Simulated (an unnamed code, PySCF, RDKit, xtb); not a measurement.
**C3H8BZn+: a search for the lowest isomer**

Task: start from the formula C3H8BZn+ (charge +1), draw up candidate structures, narrow them down in stages, and characterise the one that lies lowest at 298.15 K.

Plan: many cheap relaxations first (GFN2-xTB), then density-functional screening, relaxation at r2SCAN-D4/def2-SVP, vibrations and a final energy. The numbers are computed, not measured.

4 further runs of the same task are left out: 4 set aside as unsound or not needed.

## Step 1: Drawing up candidates

All bonding patterns within simple valence rules are listed by program: one Lewis structure each, at most two rings and one unusual centre or charged pair. O–O, O–halogen and N–halogen bonds and N–N–N chains are not drawn. That gives 75 candidates.

c006 [CH2+]B(C)[CH2][ZnH]; c014 [CH2+]CB[CH2][ZnH]; c071 C[B+][Zn][CH2]C; c095 [BH+]C[CH2][Zn][CH3]; c104 BC[C+](C)[ZnH]; c107 CCC[B+][ZnH]; c114 [BH+][Zn][CH2]CC; c117 [CH2+][C@H]([ZnH])BC; c118 [CH2+]B[C@H](C)[ZnH]; c139 BC[CH+][Zn][CH3]; c147 C[CH+]B[CH2][ZnH]; c150 [BH+][Zn][CH](C)C; c157 [CH2+]C[BH][Zn][CH3]; c162 [BH+][CH2][Zn][CH2]C; c169 [CH2+][B]([ZnH])CC; c209 B[CH+][Zn][CH2]C; c227 CCB[CH+][ZnH]; c237 BCC[CH+][ZnH]; c266 B[C+](C)[CH2][ZnH]; c297 B[C+]([ZnH])CC; c303 [BH2][Zn][CH2][CH+]C; c305 [CH2+][BH][Zn][CH2]C; c336 B[CH2][Zn][CH+]C; c348 [BH+][C@H](C)[Zn][CH3]; c362 CC[B+][CH2][ZnH]; c372 CB[CH+][Zn][CH3]; c375 [CH2+][Zn][B](C)C; c380 [BH2][Zn][C@H]([CH2+])C; c381 CB(C)[CH+][ZnH]; c399 B[C@H]([ZnH])C[CH2+]; c401 CB[C+](C)[ZnH]; c439 B[CH2][Zn][CH2][CH2+]; c447 C[B+]C[CH2][ZnH]; c453 CC(C)[B+][ZnH]; c459 BC[CH2][Zn][CH2+]; c463 CB[CH+][CH2][ZnH]; c465 [BH+]C[C@H](C)[ZnH]; c485 C[CH+][BH][Zn][CH3]; c487 CC[CH+][BH][ZnH]; c509 B[C@]([CH2+])(C)[ZnH]; and 35 more.

Candidates are built by distance geometry, with a force field where one applies, in up to four conformers (letters a to d).

## Step 2: Cheap relaxation of all starts

All 142 starts are relaxed the same way. One of them, c556b (enumerated, embedded by distance geometry and UFF), in full:

start.xyz reads:

```xyz
13
c556b
C      0.952261     0.331221    -1.999788
C      0.428335     0.097105    -0.606326
C      1.241876     0.379916     0.592436
B      0.437185     0.049857     1.943731
Zn     0.316926    -2.230803     1.033648
H      1.197526     1.419750    -2.062293
H      0.207829     0.099974    -2.656247
H      1.825766    -0.263207    -2.144127
H     -0.619075    -0.267042    -0.472584
H      2.160629    -0.252574     0.577597
H      1.545090     1.450558     0.631517
H     -0.540222     0.581146     2.241345
H      1.776394    -2.782729    -0.761776
```

Command:

```
xtb start.xyz --gfn 2 --opt --chrg 1
```

Output, cut to the lines that bear on the results:

```text
* xtb version 6.7.1
[...]
          :  # basis functions                  28          :
[...]
          :  # electrons                        24          :
[...]
          :  Hamiltonian                  GFN2-xTB          :
[...]
          :  net charge                          1          :
          :  unpaired electrons                  0          :
[...]
   *** convergence criteria satisfied after 27 iterations ***
[...]
   *** GEOMETRY OPTIMIZATION CONVERGED AFTER 49 ITERATIONS ***
[...]
   *** convergence criteria satisfied after 3 iterations ***
[...]
         ::                     SUMMARY                     ::
         :::::::::::::::::::::::::::::::::::::::::::::::::::::
         :: total energy             -11.824886540048 Eh    ::
         :: gradient norm              0.000185582101 Eh/a0 ::
         :: HOMO-LUMO gap              2.380489788059 eV    ::
         ::.................................................::
         :: SCC energy               -11.999065314691 Eh    ::
         :: -> isotropic ES            0.135940273945 Eh    ::
         :: -> anisotropic ES         -0.009515157690 Eh    ::
         :: -> anisotropic XC          0.006025757868 Eh    ::
         :: -> dispersion             -0.006232590168 Eh    ::
         :: repulsion energy           0.174178774642 Eh    ::
         :: add. restraining           0.000000000000 Eh    ::
         :: total charge               1.000000000000 e     ::
         :::::::::::::::::::::::::::::::::::::::::::::::::::::
[...]
        12        2.0000           -0.5863349             -15.9550 (HOMO)
        13                         -0.4988535             -13.5745 (LUMO)
[...]
          | TOTAL ENERGY              -11.824886540048 Eh   |
          | GRADIENT NORM               0.000185582101 Eh/α |
          | HOMO-LUMO GAP               2.380489788059 eV   |
           -------------------------------------------------
[...]
```

## Step 3: What the search left

120 of the 142 relaxations converged; 40 ended on a minimum already found. 80 distinct structures remain, the lowest 22 here:

```
label  start                  SMILES after     spin  energy (kcal/mol)           note
c071a  drawn    [CH3][CH2][B]([CH3])[Zn] ‡  singlet                0.0  bonds changed
c305a  drawn    [CH3][CH2][B]([CH3])[Zn] ‡  singlet                3.0  bonds changed
c649b  drawn     [CH3][CH][CH2][BH2][Zn] ‡  singlet                6.9  bonds changed
c556b  drawn     [CH3][CH2][CH2][BH][Zn] ‡  singlet                7.4  bonds changed
c453a  drawn    [CH3][CH]([CH3])[BH][Zn] ‡  singlet                9.2  bonds changed
c699b  drawn   [BH2][CH2][CH]([CH3])[Zn] ‡  singlet                9.8  bonds changed
c487a  drawn     [CH3][CH2][CH2][BH][Zn] ‡  singlet               10.8  bonds changed
c653b  drawn  [BH2][C]([CH3])([CH3])[Zn] ‡  singlet               11.1  bonds changed
c104b  drawn   [BH2][CH2][CH]([CH3])[Zn] ‡  singlet               11.8  bonds changed
c970a  drawn   [BH2][CH]([Zn])[CH2][CH3] ‡  singlet               13.0  bonds changed
c799a  drawn     [CH3][BH][CH2][CH2][Zn] ‡  singlet               14.3  bonds changed
c381b  drawn    [CH3][B]([CH3])[CH2][Zn] ‡  singlet               14.5  bonds changed
c639a  drawn     [CH3][BH][CH2][CH2][Zn] ‡  singlet               15.8  bonds changed
c873b  drawn    [BH2][CH2][CH2][CH2][Zn] ‡  singlet               16.4  bonds changed
c552a  drawn             BC[CH+][CH2][ZnH]  singlet               17.1  bonds changed
c266b  drawn            B[C+](C)[CH2][ZnH]  singlet               17.4               
c266a  drawn            B[C+](C)[CH2][ZnH]  singlet               17.4               
c209a  drawn   [BH2][CH]([Zn])[CH2][CH3] ‡  singlet               17.5  bonds changed
c699a  drawn   [BH2][CH]1[ZnH][CH]1[CH3] ‡  singlet               18.0  bonds changed
c832b  drawn           B[C@H]([ZnH])[CH+]C  singlet               18.4  bonds changed
c169b  drawn     [CH3][CH2][BH][CH2][Zn] ‡  singlet               18.5  bonds changed
c117b  drawn   [CH3][BH]1[CH2][CH2][Zn]1 ‡  singlet               18.6  bonds changed
```

‡ marks the bonded skeleton alone, with all bonds drawn single: no Lewis structure was assigned that passes a check against the bond lengths.

## Step 4: Single points on the low minima

A choice of the minima (the low ones first, few conformers of a pattern, up to a cap) and the lowest that fell apart get a single point at r2SCAN-D4/def2-SVP on the tight-binding geometry, and one at HF/STO-3G for comparison. The lowest singlets are also tried as triplets at the same geometry (label ending in t). Within 25 kcal/mol but not screened, among others: c266a, c209a, c699a, c832b, c169b, c117b, c975a, c399b, c987a, c237a and 10 more. The first, c071a:

input.yaml reads:

```yaml
crystal:
  periodic: [false, false, false]
  atoms:
    - symbol: C
      position_ang: [-1.857410, -1.911390, 0.043372]
    - symbol: C
      position_ang: [0.701967, -1.582251, 1.210780]
    - symbol: C
      position_ang: [1.909212, -0.636356, 1.136946]
    - symbol: B
      position_ang: [-0.519504, -1.249100, 0.345524]
    - symbol: Zn
      position_ang: [-0.130782, 0.598300, -0.623074]
    - symbol: H
      position_ang: [-2.001051, -2.849434, 0.580975]
    - symbol: H
      position_ang: [-1.976814, -2.137372, -1.020934]
    - symbol: H
      position_ang: [-2.711598, -1.272209, 0.286305]
    - symbol: H
      position_ang: [1.042554, -2.599932, 0.979260]
    - symbol: H
      position_ang: [0.381007, -1.654701, 2.258986]
    - symbol: H
      position_ang: [2.319941, -0.609455, 0.123946]
    - symbol: H
      position_ang: [1.631633, 0.376746, 1.446497]
    - symbol: H
      position_ang: [2.701490, -0.972630, 1.800455]
basis:
  gaussian:
    orbitals: def2-SVP
total_charge: 1
hamiltonian:
  xc: {name: r2SCAN}
  dispersion: d4
scf:
  lower_state_search: "off"
```

Command:

```
dft run input.yaml --threads 2 --pin off --max-ram 4350MiB --events-out events.jsonl --progress --plain --runs-dir runs
```

Output, cut to the lines that bear on the results:

```text
Warning: RAYON_NUM_THREADS=2 ignored (pool sized by the plan → 2); use --threads N
Functional definition: r2SCAN
  name "r2SCAN"
[...]
1450 factors; their error is unknown
[...]
mean field -52317.49578919 eV, -1922.6325081803 hartree, gradient 7.3e-6 eV, S^2 0.000000; 0 other end points of the search recorded, 0 dependent functions left out
reference -52317.49580236 eV, -1922.6325086645 hartree; 30, 30 occupied and 97, 97 virtual orbitals, 1450 factors
Total energy: -52317.55722404 eV, -1922.6347658696 hartree
Checks for a lower state left out: stability, starts, cluster_reference, orbital_swaps, neighbouring_geometries, increment
```

Wall time 3.3 s (2 threads of Arm Neoverse V1, shared host).

Relative energies in kcal/mol, each column from its lowest structure that stays in one piece:

```
 label                         SMILES     spin  GFN2-xTB  HF/STO-3G  r2SCAN-D4/def2-SVP
 c071a     [CH3][CH2][B]([CH3])[Zn] ‡  singlet       0.0       19.0                 0.0
 c305a     [CH3][CH2][B]([CH3])[Zn] ‡  singlet       3.0       18.8                 1.6
 c381b     [CH3][B]([CH3])[CH2][Zn] ‡  singlet      14.5        0.0                 3.3
 c799a      [CH3][BH][CH2][CH2][Zn] ‡  singlet      14.3       25.9                19.3
 c639a      [CH3][BH][CH2][CH2][Zn] ‡  singlet      15.8       20.6                19.4
 c453a     [CH3][CH]([CH3])[BH][Zn] ‡  singlet       9.2       38.6                20.5
 c556b      [CH3][CH2][CH2][BH][Zn] ‡  singlet       7.4       29.4                20.9
 c487a      [CH3][CH2][CH2][BH][Zn] ‡  singlet      10.8       28.8                22.9
 c649b      [CH3][CH][CH2][BH2][Zn] ‡  singlet       6.9       65.5                23.9
 c552a              BC[CH+][CH2][ZnH]  singlet      17.1      107.3                28.3
 c873b     [BH2][CH2][CH2][CH2][Zn] ‡  singlet      16.4       27.9                29.6
 c266b             B[C+](C)[CH2][ZnH]  singlet      17.4      109.6                29.8
 c104b    [BH2][CH2][CH]([CH3])[Zn] ‡  singlet      11.8       35.6                30.2
 c699b    [BH2][CH2][CH]([CH3])[Zn] ‡  singlet       9.8       39.5                31.2
 c970a    [BH2][CH]([Zn])[CH2][CH3] ‡  singlet      13.0       33.3                32.3
 c653b   [BH2][C]([CH3])([CH3])[Zn] ‡  singlet      11.1       41.1                32.7
 c873a  [BH2][Zn].[CH2]1[CH2][CH2]1 ‡  singlet      27.9      115.3                40.7
c381bt     [CH3][B]([CH3])[CH2][Zn] ‡  triplet         –          –                51.6
c071at     [CH3][CH2][B]([CH3])[Zn] ‡  triplet         –          –                61.9
```

‡ marks the bonded skeleton alone, with all bonds drawn single: no Lewis structure was assigned that passes a check against the bond lengths.

Measured from c071a, GFN2-xTB misplaces c653b by 22 kcal/mol against r2SCAN-D4/def2-SVP, so minima dropped on its energies alone could hide the lowest isomer.

## Step 5: Relaxing the best candidates

5 candidates are relaxed at r2SCAN-D4/def2-SVP (chosen among the lowest in one piece). The first, c071a:

input.yaml reads:

```yaml
crystal:
  periodic: [false, false, false]
  atoms:
    - {symbol: C, position_ang: [-1.857410, -1.911390, 0.043372]}
    - {symbol: C, position_ang: [0.701967, -1.582251, 1.210780]}
    - {symbol: C, position_ang: [1.909212, -0.636356, 1.136946]}
    - {symbol: B, position_ang: [-0.519504, -1.249100, 0.345524]}
    - {symbol: Zn, position_ang: [-0.130782, 0.598300, -0.623074]}
    - {symbol: H, position_ang: [-2.001051, -2.849434, 0.580975]}
    - {symbol: H, position_ang: [-1.976814, -2.137372, -1.020934]}
    - {symbol: H, position_ang: [-2.711598, -1.272209, 0.286305]}
    - {symbol: H, position_ang: [1.042554, -2.599932, 0.979260]}
    - {symbol: H, position_ang: [0.381007, -1.654701, 2.258986]}
    - {symbol: H, position_ang: [2.319941, -0.609455, 0.123946]}
    - {symbol: H, position_ang: [1.631633, 0.376746, 1.446497]}
    - {symbol: H, position_ang: [2.701490, -0.972630, 1.800455]}
basis:
  gaussian:
    orbitals: def2-SVP
total_charge: 1
hamiltonian:
  xc: {name: r2SCAN}
  dispersion: d4
scf:
  lower_state_search: off
relax:
  f_tol: 0.003
```

Command:

```
dft run input.yaml --threads 2 --pin off --max-ram 4350MiB --events-out events.jsonl --progress --plain --runs-dir runs
```

Output, cut to the lines that bear on the results:

```text
Warning: RAYON_NUM_THREADS=2 ignored (pool sized by the plan → 2); use --threads N
[...]
Functional definition: r2SCAN
  name "r2SCAN"
[...]
1450 factors; their error is unknown
[...]
mean field -52317.49578865 eV, -1922.6325081606 hartree, gradient 6.2e-6 eV, S^2 0.000000; 0 other end points of the search recorded, 0 dependent functions left out
[...]
reference -52317.49580182 eV, -1922.6325086447 hartree; 30, 30 occupied and 97, 97 virtual orbitals, 1450 factors
[...]
Atom 9 at     0.307446    -1.578912     2.247140 Å, force    -0.000001     0.000026     0.000135 eV/Å
Atom 10 at     2.372931    -0.675833     0.097690 Å, force    -0.000177    -0.000015    -0.000092 eV/Å
Atom 11 at     1.690601     0.388495     1.372295 Å, force    -0.000082     0.000124    -0.000057 eV/Å
Atom 12 at     2.737645    -0.968000     1.806373 Å, force    -0.000033     0.000169     0.000059 eV/Å
Dipole moment:    -0.145618     0.010143    -0.066353 e Å
Checks for a lower state left out: stability, starts, cluster_reference, orbital_swaps, neighbouring_geometries, increment
```

Wall time 56 s (2 threads of Arm Neoverse V1, shared host).

Energy change by step (eV): 0.0000, -0.0683, -0.0807, -0.0815, -0.0816, -0.0816, -0.0817, -0.0817, -0.0817, -0.0817, -0.0817, -0.0818, -0.0818, -0.0818, -0.0818, -0.0818.

After the run. Bond lengths: C2–C3 1.527 Å, C1–B4 1.526 Å, C2–B4 1.535 Å, B4–Zn5 2.198 Å, C1–H6 1.104 Å, C1–H7 1.107 Å, C1–H8 1.103 Å, C2–H9 1.111 Å, C2–H10 1.115 Å, C3–H11 1.102 Å, C3–H12 1.106 Å, C3–H13 1.099 Å. Some angles: C3–C2–B4 121.1°, C1–B4–C2 138.3°, C1–B4–Zn5 117.5°, C2–B4–Zn5 104.2°, C2–C3–H11 111.2°, C2–C3–H12 110.9°, C2–C3–H13 112.1°, C3–C2–H9 111.8°, C3–C2–H10 111.3°, B4–C2–H9 105.2°.

## Step 6: Ranking at r2SCAN-D4/def2-SVP

```
label     spin  r2SCAN-D4/def2-SVP (kcal/mol)  r2SCAN-D4/def2-SVP, relaxed (kcal/mol)     time
c071a  singlet                            0.0                                     0.0     56 s
c305a  singlet                            1.6                                     2.0     79 s
c381b  singlet                            3.3                                     3.1     54 s
c639a  singlet                           19.4                                    16.5  1.8 min
c799a  singlet                           19.3                                    19.0     55 s
```

c071a: Bond lengths: C2–C3 1.527 Å, C1–B4 1.526 Å, C2–B4 1.535 Å, B4–Zn5 2.198 Å, C1–H6 1.104 Å, C1–H7 1.107 Å, C1–H8 1.103 Å, C2–H9 1.111 Å, C2–H10 1.115 Å, C3–H11 1.102 Å, C3–H12 1.106 Å, C3–H13 1.099 Å. Some angles: C3–C2–B4 121.1°, C1–B4–C2 138.3°, C1–B4–Zn5 117.5°, C2–B4–Zn5 104.2°, C2–C3–H11 111.2°, C2–C3–H12 110.9°, C2–C3–H13 112.1°, C3–C2–H9 111.8°, C3–C2–H10 111.3°, B4–C2–H9 105.2°.

c305a: Bond lengths: C2–C3 1.541 Å, C1–B4 1.528 Å, C2–B4 1.535 Å, B4–Zn5 2.206 Å, C1–H6 1.101 Å, C1–H7 1.105 Å, C1–H8 1.110 Å, C2–H9 1.110 Å, C2–H10 1.111 Å, C3–H11 1.100 Å, C3–H12 1.100 Å, C3–H13 1.100 Å. Some angles: C3–C2–B4 113.9°, C1–B4–C2 138.3°, C1–B4–Zn5 112.1°, C2–B4–Zn5 109.6°, C2–C3–H11 111.5°, C2–C3–H12 109.8°, C2–C3–H13 111.5°, C3–C2–H9 111.3°, C3–C2–H10 111.2°, B4–C2–H9 109.0°.

c381b: Bond lengths: C1–B4 1.569 Å, C2–B4 1.567 Å, C3–B4 1.577 Å, C3–Zn5 1.979 Å, C1–H6 1.110 Å, C1–H7 1.101 Å, C1–H8 1.116 Å, C2–H9 1.102 Å, C2–H10 1.098 Å, C2–H11 1.109 Å, C3–H12 1.104 Å, C3–H13 1.106 Å. Some angles: C1–B4–C2 122.0°, C1–B4–C3 121.0°, C2–B4–C3 117.0°, B4–C3–Zn5 103.0°, B4–C1–H6 106.3°, B4–C1–H7 116.2°, B4–C1–H8 114.1°, B4–C2–H9 111.4°, B4–C2–H10 116.4°, B4–C2–H11 104.9°.

c639a: Bond lengths: C1–C2 1.514 Å, C2–B4 1.578 Å, C3–B4 1.575 Å, C1–Zn5 1.970 Å, C1–H6 1.099 Å, C1–H7 1.101 Å, C2–H8 1.108 Å, C2–H9 1.113 Å, B4–H10 1.205 Å, C3–H11 1.134 Å, C3–H12 1.106 Å, C3–H13 1.106 Å. Some angles: C1–C2–B4 123.6°, C2–C1–Zn5 102.7°, C2–B4–C3 130.3°, C1–C2–H8 110.5°, C1–C2–H9 110.7°, B4–C2–H8 106.0°, B4–C2–H9 100.6°, C2–C1–H6 116.5°, C2–C1–H7 114.9°, Zn5–C1–H6 107.0°.

(Continued in part 2 of 3.)
